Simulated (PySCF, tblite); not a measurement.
# GeH₁₀O₃Si₄: geometry, infrared bands and NMR shifts

What infrared bands and NMR shifts should GeH₁₀O₃Si₄ (`[SiH3]O[SiH]1O[SiH2][GeH2][SiH2]O1`) show?

Computed with tblite 0.8.0 and PySCF 2.14.0, with density-fitted response routines of our own, on a single molecule in the gas phase. Atoms are numbered from 0 throughout.

## 1. The starting structure

18 atoms, charge 0, multiplicity 1; geometry from: force field or distance geometry start.

Bonds of the start (Å): Si0–O1 1.69, O1–Si2 1.76, Si2–O3 1.68, O3–Si4 1.72, Si4–Ge5 2.32, Ge5–Si6 2.31, Si6–O7 1.65, O7–Si2 1.64, Si0–H8 1.47, Si0–H9 1.48, Si0–H10 1.49, Si2–H11 1.49, Si4–H12 1.49, Si4–H13 1.47, Ge5–H14 1.55, Ge5–H15 1.56, Si6–H16 1.49, Si6–H17 1.49.

## 2. Relaxing the molecule with GFN2-xTB

What the job is given:

```
{"job": {"kind": "relax", "xc": "GFN2-xTB", "basis": "xTB"}, "charge": 0, "multiplicity": 1}
Si    -3.259700     0.059000    -0.380400
O     -2.291500    -1.319500    -0.496400
Si    -0.642400    -0.993300     0.014300
O      0.285700    -1.499800    -1.288700
Si     1.966100    -1.510300    -0.907400
Ge     2.509200     0.712800    -0.548100
Si     0.560800     1.666500     0.241300
O     -0.532300     0.504900     0.662000
H     -2.421400     1.249300    -0.149400
H     -3.941600     0.201200    -1.681200
H     -4.334100    -0.051300     0.641700
H     -0.423700    -1.994800     1.097100
H      2.176700    -2.305500     0.331100
H      2.771200    -2.092600    -1.995200
H      2.912000     1.452100    -1.848900
H      3.664000     0.864900     0.494600
H      0.064800     2.532300    -0.859200
H      0.927500     2.530400     1.396400
```

Run with:

```console
$ OMP_NUM_THREADS=1 python probes_run.py task.json out
```

The driver reads the jobs from task.json and runs them one after another.

Log:

```text
step      E/eV     max force
  0    -719.38393    3.264
  1    -719.79342    2.172
  2    -720.09727    2.903
  3    -720.22213    0.964
  4    -720.34142    0.637
  5    -720.42479    0.820
  6    -720.50382    0.709
  7    -720.57627    0.635
  8    -720.62687    0.492
  9    -720.67969    0.642
 10    -720.72786    0.623
 11    -720.76947    0.475
 12    -720.79759    0.320
 13    -720.81171    0.303
 14    -720.82121    0.212
 15    -720.83131    0.223
 16    -720.84200    0.254
 17    -720.85290    0.282
 18    -720.86243    0.246
 19    -720.87084    0.243
 20    -720.87915    0.245
 21    -720.88809    0.248
 22    -720.89880    0.267
 23    -720.90995    0.313
 24    -720.91815    0.221
 25    -720.92287    0.166
 26    -720.92716    0.210
 27    -720.93341    0.210
 28    -720.94032    0.189
 29    -720.94559    0.156
 30    -720.94824    0.109
 31    -720.95004    0.117
 32    -720.95250    0.124
 33    -720.95533    0.151
 34    -720.95757    0.150
 35    -720.95905    0.087
 36    -720.95995    0.064
 37    -720.96083    0.064
 38    -720.96153    0.078
 39    -720.96224    0.066
 40    -720.96282    0.055
 41    -720.96341    0.068
 42    -720.96395    0.054
 43    -720.96441    0.056
 44    -720.96478    0.046
 45    -720.96518    0.053
 46    -720.96580    0.067
 47    -720.96677    0.081
 48    -720.96801    0.095
 49    -720.96917    0.080
 50    -720.97001    0.061
 51    -720.97066    0.057
 52    -720.97149    0.069
 53    -720.97283    0.106
 54    -720.97473    0.139
 55    -720.97666    0.136
 56    -720.97779    0.095
 57    -720.97831    0.053
 58    -720.97873    0.049
 59    -720.97922    0.083
 60    -720.97990    0.115
 61    -720.98094    0.119
 62    -720.98206    0.085
 63    -720.98299    0.076
 64    -720.98368    0.052
 65    -720.98410    0.046
 66    -720.98446    0.044
 67    -720.98497    0.065
 68    -720.98576    0.082
 69    -720.98661    0.094
 70    -720.98718    0.054
 71    -720.98750    0.047
 72    -720.98780    0.053
 73    -720.98816    0.059
 74    -720.98865    0.052
 75    -720.98900    0.044
 76    -720.98928    0.044
 77    -720.98954    0.035
 78    -720.98978    0.035
 79    -720.98996    0.025
 80    -720.99009    0.026
 81    -720.99021    0.022
 82    -720.99031    0.022
 83    -720.99038    0.021
 84    -720.99045    0.018
 85    -720.99053    0.025
 86    -720.99064    0.027
 87    -720.99076    0.026
 88    -720.99085    0.018
 89    -720.99090    0.014
 90    -720.99093    0.014
 91    -720.99097    0.019
 92    -720.99102    0.023
 93    -720.99107    0.018
 94    -720.99110    0.009
```

Hardware: 1 thread of Arm Neoverse N1, shared host.

Along the way: (not every step is listed)

| step | energy from step 0 (eV) | largest force (eV/Å) |
| --- | --- | --- |
| 0 | 0.0000 | 3.2636 |
| 1 | -0.4095 | 2.1720 |
| 2 | -0.7133 | 2.9032 |
| 3 | -0.8382 | 0.9639 |
| 4 | -0.9575 | 0.6369 |
| 5 | -1.0409 | 0.8202 |
| 6 | -1.1199 | 0.7090 |
| 7 | -1.1923 | 0.6354 |
| 8 | -1.2429 | 0.4920 |
| 16 | -1.4581 | 0.2545 |
| 24 | -1.5342 | 0.2206 |
| 32 | -1.5686 | 0.1243 |
| 40 | -1.5789 | 0.0551 |
| 48 | -1.5841 | 0.0951 |
| 56 | -1.5939 | 0.0952 |
| 64 | -1.5998 | 0.0519 |
| 72 | -1.6039 | 0.0525 |
| 80 | -1.6062 | 0.0257 |
| 88 | -1.6069 | 0.0179 |
| 89 | -1.6070 | 0.0139 |
| 90 | -1.6070 | 0.0145 |
| 91 | -1.6070 | 0.0187 |
| 92 | -1.6071 | 0.0228 |
| 93 | -1.6071 | 0.0177 |
| 94 | -1.6072 | 0.0091 |

Distances of close pairs at the start and the end, largest changes first:

| bond | before (Å) | after (Å) | change (Å) |
| --- | --- | --- | --- |
| O1–Si2 | 1.757 | 1.607 | -0.150 |
| O3–Si4 | 1.723 | 1.630 | -0.093 |
| Si2–O3 | 1.678 | 1.610 | -0.068 |
| Si0–O1 | 1.689 | 1.621 | -0.068 |
| Si2–H11 | 1.491 | 1.446 | -0.045 |
| Ge5–H15 | 1.563 | 1.518 | -0.045 |
| Ge5–Si6 | 2.308 | 2.344 | +0.036 |
| Ge5–H14 | 1.549 | 1.518 | -0.032 |

The end geometry stands in the next job.

## 3. Infrared spectrum with GFN2-xTB

What the job is given:

```
{"job": {"kind": "ir", "xc": "GFN2-xTB", "basis": "xTB"}, "charge": 0, "multiplicity": 1}
Si    -3.414975    -0.038058    -0.729645
O     -2.008509    -0.786939    -0.432841
Si    -0.676787    -0.857941     0.464097
O      0.421614    -1.621432    -0.431769
Si     1.946136    -1.536207    -1.002145
Ge     2.602524     0.681730    -0.618710
Si     0.843231     1.816949     0.435426
O     -0.201034     0.636062     0.849073
H     -3.256260     1.406643    -0.557837
H     -3.704718    -0.409634    -2.112355
H     -4.385387    -0.572122     0.225835
H     -0.873595    -1.568410     1.707598
H      2.684960    -2.541024    -0.229462
H      1.817178    -1.940002    -2.404437
H      3.061218     1.382319    -1.884462
H      3.901197     0.767836     0.162424
H      0.106628     2.735168    -0.441662
H      1.127822     2.451378     1.724455
```

Log:

```text
mode    cm-1     km/mol
  1      -9.9      0.39
  2      24.6      0.29
  3      25.7      0.38
  4      37.4      0.94
  5      53.4      2.13
  6      77.5      2.35
  7     145.5      0.76
  8     182.1      9.53
  9     212.0      9.07
 10     269.9     19.34
 11     285.4     25.60
 12     341.4     15.73
 13     358.6     49.44
 14     371.9     10.03
 15     376.5     24.10
 16     442.5     36.13
 17     519.4    363.21
 18     542.6     13.97
 19     589.6      2.46
 20     599.0     78.38
 21     606.2     17.17
 22     609.7     13.09
 23     619.7      1.77
 24     624.4    100.26
 25     639.2     48.50
 26     674.8     64.51
 27     721.4    569.67
 28     752.4     80.51
 29     760.4    531.71
 30     764.6    246.89
 31     766.6     61.38
 32     775.9    187.96
 33     783.9    288.98
 34     819.4    452.90
 35     897.0    214.71
 36    1035.8    419.74
 37    1073.9   1057.84
 38    1115.1    277.23
 39    1842.6    434.96
 40    1904.3    507.63
 41    2189.9    206.60
 42    2199.6    426.35
 43    2219.7    279.19
 44    2224.9    257.50
 45    2242.6    384.89
 46    2259.6    305.45
 47    2277.7    161.61
 48    2418.8    264.94
```

The strongest bands and the atoms that carry them (share of the mass-weighted mode):

| cm⁻¹ | km/mol | atoms |
| --- | --- | --- |
| 721 | 569.7 | H11 47 %, Si2 18 % |
| 760 | 531.7 | H12 24 %, H13 22 %, H17 12 %, H16 11 % |
| 819 | 452.9 | H10 28 %, H9 26 %, H8 23 %, Si0 15 % |
| 1036 | 419.7 | O7 47 %, O3 25 %, Si2 18 % |
| 1074 | 1057.8 | O3 40 %, O7 21 %, Si2 15 %, O1 15 % |
| 1843 | 435.0 | H15 51 %, H14 48 % |
| 1904 | 507.6 | H14 51 %, H15 48 % |
| 2200 | 426.4 | H12 91 % |

## 4. NMR shieldings: PBE0/pcSseg-1

Settings changed since step 3:

```diff
@@ -1,2 +1,2 @@
-{"job": {"kind": "ir", "xc": "GFN2-xTB", "basis": "xTB"}, "charge": 0, "multiplicity": 1}
+{"job": {"kind": "nmr", "xc": "PBE0", "basis": "pcSseg-1"}, "charge": 0, "multiplicity": 1}
 Si    -3.414975    -0.038058    -0.729645
```

Level: GIAO PBE0/pcSseg-1 NMR shielding, non-relativistic, gas phase.

Log:

```text
coarse grid: 73328 points
cycle   1  E = -3465.3363915849  dE =  4.739e-01  |g| = 1.486e+00  |ddm| = 4.246e+00
cycle   2  E = -3464.8432636741  dE =  4.931e-01  |g| = 2.153e+00  |ddm| = 2.507e+00
cycle   3  E = -3465.6243744980  dE = -7.811e-01  |g| = 2.202e-01  |ddm| = 1.890e+00
cycle   4  E = -3465.6327208344  dE = -8.346e-03  |g| = 7.476e-02  |ddm| = 2.230e-01
cycle   5  E = -3465.6332200150  dE = -4.992e-04  |g| = 1.812e-02  |ddm| = 5.641e-02
cycle   6  E = -3465.6332726451  dE = -5.263e-05  |g| = 5.081e-03  |ddm| = 1.902e-02
cycle   7  E = -3465.6332763570  dE = -3.712e-06  |g| = 2.014e-03  |ddm| = 4.629e-03
final grid: 148088 points
cycle   8  E = -3465.6332843583  dE =  7.232e-07  |g| = 3.056e-03  |ddm| = 4.192e-03
cycle   9  E = -3465.6332820864  dE =  2.272e-06  |g| = 4.857e-03  |ddm| = 5.259e-03
cycle  10  E = -3465.6332858312  dE = -3.745e-06  |g| = 2.904e-04  |ddm| = 3.151e-03
cycle  11  E = -3465.6332858438  dE = -1.266e-08  |g| = 4.046e-05  |ddm| = 2.470e-04
cycle  12  E = -3465.6332858441  dE = -2.274e-10  |g| = 6.327e-06  |ddm| = 4.142e-05
converged SCF energy = -3465.6332858441

GIAO shielding tensors (ppm)
atom      isotropic    diamagn.    paramagn.     s11        s22        s33       span
  0 Si     393.227     879.741    -486.515    358.914    361.091    459.675    100.761
  1 O      278.260     400.905    -122.644    237.155    283.766    313.861     76.706
  2 Si     428.064     882.864    -454.800    417.456    426.573    440.162     22.707
  3 O      282.967     403.092    -120.126    234.430    292.492    321.979     87.549
  4 Si     372.990     880.070    -507.080    320.858    354.114    443.998    123.140
  5 Ge    1775.616    2763.008    -987.392   1739.507   1768.144   1819.198     79.691
  6 Si     371.568     881.036    -509.468    317.975    352.405    444.324    126.349
  7 O      281.941     404.093    -122.152    236.503    290.461    318.858     82.355
  8 H       26.444      30.062      -3.618     22.441     26.148     30.743      8.302
  9 H       26.558      28.751      -2.193     22.835     24.852     31.987      9.152
 10 H       26.517      28.045      -1.528     22.803     24.621     32.126      9.323
 11 H       27.508      30.679      -3.171     23.759     24.613     34.152     10.393
 12 H       25.713      28.114      -2.401     21.597     24.387     31.153      9.556
 13 H       25.769      28.414      -2.645     21.654     24.488     31.166      9.511
 14 H       28.625      30.876      -2.252     22.036     22.993     40.845     18.809
 15 H       28.509      30.510      -2.002     22.105     22.709     40.712     18.606
 16 H       25.659      30.117      -4.458     21.493     24.919     30.565      9.073
 17 H       25.798      28.968      -3.170     21.681     24.459     31.253      9.572
```

Wall time 1.9 min (1 thread of Arm Neoverse N1, shared host); peak memory 1.1 GiB.

Shifts follow as δ = σ(reference) − σ, with reference shieldings (ppm) from runs at the same level and on the same kind of geometry: 1H TMS 31.72, 29Si TMS 349.2, 17O H2O 336.1, 73Ge GeMe4 1331. The references are single molecules in the gas phase, so shifts against H2O, NH3, PH3, H3PO4 or CFCl3 are not on the usual liquid scales and can be off by tens of ppm. Atoms listed in one row are averaged.

| atoms | environment | σ (ppm) | δ (ppm) |
| --- | --- | --- | --- |
| H13, H16 | hydrogen on a silicon bonded to Ge, O, in a 6-membered ring | 25.71 | 6.00 |
| H12, H17 | hydrogen on a silicon bonded to Ge, O, in a 6-membered ring | 25.76 | 5.96 |
| H8, H9, H10 | hydrogen on a silicon bonded to O | 26.51 | 5.21 |
| H11 | hydrogen on a silicon bonded to 3 O, in a 6-membered ring | 27.51 | 4.21 |
| H15 | hydrogen on a germanium bonded to 2 Si, in a 6-membered ring | 28.51 | 3.21 |
| H14 | hydrogen on a germanium bonded to 2 Si, in a 6-membered ring | 28.62 | 3.09 |
| Si4, Si6 | silicon bonded to Ge, O, 2 H, in a 6-membered ring | 372.3 | -23.1 |
| Si0 | silicon bonded to O, 3 H | 393.2 | -44.1 |
| Si2 | silicon bonded to 3 O, H, in a 6-membered ring | 428.1 | -78.9 |
| O1 | oxygen bonded to 2 Si | 278.3 | 57.8 |
| O3, O7 | oxygen bonded to 2 Si, in a 6-membered ring | 282.5 | 53.6 |
| Ge5 | germanium bonded to 2 Si, 2 H, in a 6-membered ring | 1776 | -445 |

The run also stored atomic charges by several schemes (e):

| atoms | Mulliken | IAO | Hirshfeld | ESP fit |
| --- | --- | --- | --- | --- |
| Si0 | 0.72 | 0.89 | 0.40 | 0.60 |
| O1 | -0.72 | -0.89 | -0.30 | -0.49 |
| Si2 | 1.25 | 1.48 | 0.51 | 0.94 |
| O3, O7 | -0.73 | -0.89 | -0.31 | -0.52 |
| Si4, Si6 | 0.83 | 0.78 | 0.33 | 0.59 |
| Ge5 | -0.62 | -0.05 | 0.12 | -0.12 |

Mayer bond orders: Si0–O1 0.91, O1–Si2 0.98, Si2–O3 0.98, O3–Si4 0.89, Si4–Ge5 0.84, Ge5–Si6 0.85, Si6–O7 0.89, O7–Si2 0.94.

Ring of atoms Si2, O3, Si4, Ge5, Si6, O7: NICS(0) -1.2, NICS(1) -0.5, NICS(1)zz 5.3 ppm (means of both faces).

## 5. Results

```
                                                                quantity                                   value
                               strongest single infrared mode (GFN2-xTB)                  1074 cm⁻¹, 1058 km/mol
                                            zero-point energy (GFN2-xTB)                           59.0 kcal/mol
  1H shifts against TMS (PBE0/pcSseg-1, means over atoms taken as alike)  6.00, 5.96, 5.21, 4.21, 3.21, 3.09 ppm
29Si shifts against TMS (PBE0/pcSseg-1, means over atoms taken as alike)                 -23.1, -44.1, -78.9 ppm
 17O shifts against H2O (PBE0/pcSseg-1, means over atoms taken as alike)                          57.8, 53.6 ppm
                               73Ge shifts against GeMe4 (PBE0/pcSseg-1)                                -445 ppm
```

**Reading.** Relaxing lowered the energy by 1.607 eV in 94 steps; the close pair that moved most is O1–Si2, from 1.757 to 1.607 Å. The lowest mode is slightly imaginary (10i cm⁻¹), a soft motion within the noise of the Hessian, so the minimum is not strictly shown. The strongest single mode, at 1074 cm⁻¹, is spread over several atoms, O3, O7, Si2, O1 among them. GFN2-xTB is a fitted tight-binding method: band positions and strengths are rough. Its intensities can rank the bands wrongly. At PBE0/pcSseg-1: The largest span, 125 ppm, is at Si4, Si6, where the paramagnetic term is -508 ppm. Spin-orbit coupling is left out, which matters for shieldings and couplings at and beside the heavy atoms.
